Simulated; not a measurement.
**CH8AsBSi: rigid torsion scan in Python**

The task is a rigid torsion scan, for CH8AsBSi. SMILES: B[AsH]C[SiH3].

All numbers are computed with an electronic-structure code through its Python package. Level of theory: r2SCAN/def2-SVP.

**1. The system**

Bond lengths: B1–As2 1.974 Å, As2–C3 1.990 Å, C3–Si4 1.913 Å, B1–H5 1.198 Å, B1–H6 1.231 Å, As2–H7 1.569 Å, C3–H8 1.068 Å, C3–H9 1.049 Å, Si4–H10 1.402 Å, Si4–H11 1.455 Å, Si4–H12 1.503 Å. Angles (14 of 18 angles, heavy atoms first): B1–As2–C3 92.5°, As2–C3–Si4 105.7°, B1–As2–H7 93.6°, C3–As2–H7 93.8°, As2–B1–H5 122.9°, As2–B1–H6 122.8°, As2–C3–H8 107.0°, As2–C3–H9 109.2°, Si4–C3–H8 110.1°, Si4–C3–H9 111.7°, C3–Si4–H10 110.5°, C3–Si4–H11 109.4°, C3–Si4–H12 104.9°, H5–B1–H6 114.0°.

No structure file is read: the coordinates are typed or built in the script.

**2. The code**

Contents of ch8asbsi.py:

```python
import dft as az
from ase import Atoms

atoms = Atoms(["B", "As", "C", "Si", "H", "H", "H", "H", "H", "H", "H", "H"], positions=[
    (-0.5132, 2.4163, 0.4469),
    (0.8544, 0.9985, 0.5674),
    (-0.4477, -0.4224, 0.0711),
    (0.5925, -2.0035, -0.2057),
    (-1.4135, 2.5206, 1.2306),
    (-0.5817, 3.1969, -0.5022),
    (1.3448, 1.2102, -0.9083),
    (-1.101, -0.5537, 0.9056),
    (-0.9566, -0.1344, -0.8001),
    (1.4825, -1.8243, -1.2747),
    (1.2276, -2.3882, 1.0457),
    (-0.411, -3.0711, -0.5424),
])

first = (
    az.Crystal.molecule_from_ase(atoms).calculation()
    .basis(gaussian="def2-SVP")
    .functional("r2scan")
    .relax(force_tolerance=0.02, max_steps=80)
)
atoms.positions = first.run().report["positions_ang"]

start = atoms.get_dihedral(1, 2, 3, 9)
energies = {}
for turn in range(0, 121, 20):
    turned = atoms.copy()
    turned.set_dihedral(1, 2, 3, 9, start + turn, indices=[3, 9, 10, 11])
    calc = (
        az.Crystal.molecule_from_ase(turned).calculation()
        .basis(gaussian="def2-SVP")
        .functional("r2scan")
    )
    energies[round((start + turn) % 360)] = calc.run().report["free_energy_ev"]
floor = min(energies.values())
print("dihedral As1-C2-Si3-H9 (deg)   E - E(min) (kJ/mol)")
for angle, e in sorted(energies.items()):
    print(f"{angle:8d} {96.485332 * (e - floor):14.3f}  " + "#" * int(30 * (e - floor) / max(max(energies.values()) - floor, 1e-9)))
```

**3. The calls as engine input**

The package turns the script's settings into the engine's input (first run):

```yaml
crystal:
  periodic: [false, false, false]
  atoms:
    - { symbol: B, position_ang: [-0.5132, 2.4163, 0.4469] }
    - { symbol: As, position_ang: [0.8544, 0.9985, 0.5674] }
    - { symbol: C, position_ang: [-0.4477, -0.4224, 0.0711] }
    - { symbol: Si, position_ang: [0.5925, -2.0035, -0.2057] }
    - { symbol: H, position_ang: [-1.4135, 2.5206, 1.2306] }
    - { symbol: H, position_ang: [-0.5817, 3.1969, -0.5022] }
    - { symbol: H, position_ang: [1.3448, 1.2102, -0.9083] }
    - { symbol: H, position_ang: [-1.101, -0.5537, 0.9056] }
    - { symbol: H, position_ang: [-0.9566, -0.1344, -0.8001] }
    - { symbol: H, position_ang: [1.4825, -1.8243, -1.2747] }
    - { symbol: H, position_ang: [1.2276, -2.3882, 1.0457] }
    - { symbol: H, position_ang: [-0.411, -3.0711, -0.5424] }
basis:
  gaussian:
    orbitals: def2-SVP
hamiltonian:
  xc: r2scan
relax:
  f_tol: 0.02
  max_steps: 80
```

**4. Running it**

Started as:

```bash
python ch8asbsi.py
```

Log:

```text
dihedral As1-C2-Si3-H9 (deg)   E - E(min) (kJ/mol)
      19          6.151  ######################
      39          2.079  #######
      59          0.023
     299          0.000
     319          2.024  #######
     339          6.131  ######################
     359          8.193  ##############################
```

Wall time 3.1 min (1 thread of Arm Neoverse V1, shared host); peak memory 0.26 GiB.

**5. Path of the relaxation of run 0**

Step by step:

| step | E - E(step 1) (eV) | largest force component (eV/Å) |
| --- | --- | --- |
| 1 | 0.0000 | 2.5197 |
| 2 | -0.2948 | 0.7850 |
| 3 | -0.3597 | 0.3962 |
| 4 | -0.3958 | 0.3866 |
| 5 | -0.4409 | 0.2344 |
| 6 | -0.4497 | 0.2990 |
| 7 | -0.4540 | 0.0936 |
| 8 | -0.4581 | 0.0415 |
| 9 | -0.4589 | 0.0352 |
| 10 | -0.4595 | 0.0142 |
| 11 | -0.4596 | 0.0247 |
| 12 | -0.4596 | 0.0308 |
| 13 | -0.4597 | 0.0137 |

Step 1 is the start.

Before: Bond lengths: B1–As2 1.974 Å, As2–C3 1.990 Å, C3–Si4 1.913 Å, B1–H5 1.198 Å, B1–H6 1.231 Å, As2–H7 1.569 Å, C3–H8 1.068 Å, C3–H9 1.049 Å, Si4–H10 1.402 Å, Si4–H11 1.455 Å, Si4–H12 1.503 Å. Angles (14 of 18 angles, heavy atoms first): B1–As2–C3 92.5°, As2–C3–Si4 105.7°, B1–As2–H7 93.6°, C3–As2–H7 93.8°, As2–B1–H5 122.9°, As2–B1–H6 122.8°, As2–C3–H8 107.0°, As2–C3–H9 109.2°, Si4–C3–H8 110.1°, Si4–C3–H9 111.7°, C3–Si4–H10 110.5°, C3–Si4–H11 109.4°, C3–Si4–H12 104.9°, H5–B1–H6 114.0°.

After: Bond lengths: B1–As2 1.970 Å, As2–C3 1.983 Å, C3–Si4 1.885 Å, B1–H5 1.207 Å, B1–H6 1.206 Å, As2–H7 1.516 Å, C3–H8 1.103 Å, C3–H9 1.101 Å, Si4–H10 1.495 Å, Si4–H11 1.493 Å, Si4–H12 1.496 Å. Angles (14 of 18 angles, heavy atoms first): B1–As2–C3 106.1°, As2–C3–Si4 113.0°, B1–As2–H7 101.7°, C3–As2–H7 100.6°, As2–B1–H5 119.6°, As2–B1–H6 119.0°, As2–C3–H8 105.9°, As2–C3–H9 110.4°, Si4–C3–H8 109.3°, Si4–C3–H9 110.7°, C3–Si4–H10 110.2°, C3–Si4–H11 110.2°, C3–Si4–H12 110.2°, H5–B1–H6 120.6°.

Run 0 is this relaxation; the runs after it count from 1.

**6. The engine's runs**

The 7 runs, in the order started:

| run | turn (°) | energy from run 1 (eV) | SCF cycles | CPU time (s) |
| --- | --- | --- | --- | --- |
| 1 | 0 | 0.0000 | 18 | 8 |
| 2 | 20 | 0.0210 | 18 | 7.8 |
| 3 | 40 | 0.0635 | 18 | 8 |
| 4 | 60 | 0.0849 | 18 | 8 |
| 5 | 80 | 0.0637 | 18 | 7.8 |
| 6 | 100 | 0.0215 | 18 | 7.9 |
| 7 | 120 | 0.0002 | 18 | 8.1 |

**7. Results**

```
              quantity     value
         runs compared         7
       range of energy  0.085 eV
lowest point, turn (°)         0
```

In words: The lowest point lies at a turn of 0°, the highest 0.085 eV (8.2 kJ/mol) above it at 60°. The grid can miss the true lowest and highest points, and the rest of the molecule is held rigid. Run 0: After 12 moves the largest shift is 0.825 Å, of atom 6 (H). So large a move can change the bonding: the results belong to the relaxed structure. The scan is rigid and the energies are electronic, in a modest basis. With rigid groups the curve can differ much from the relaxed path, the start wasn't checked as a minimum of this torsion, and equivalent turns needn't return to the same energy.
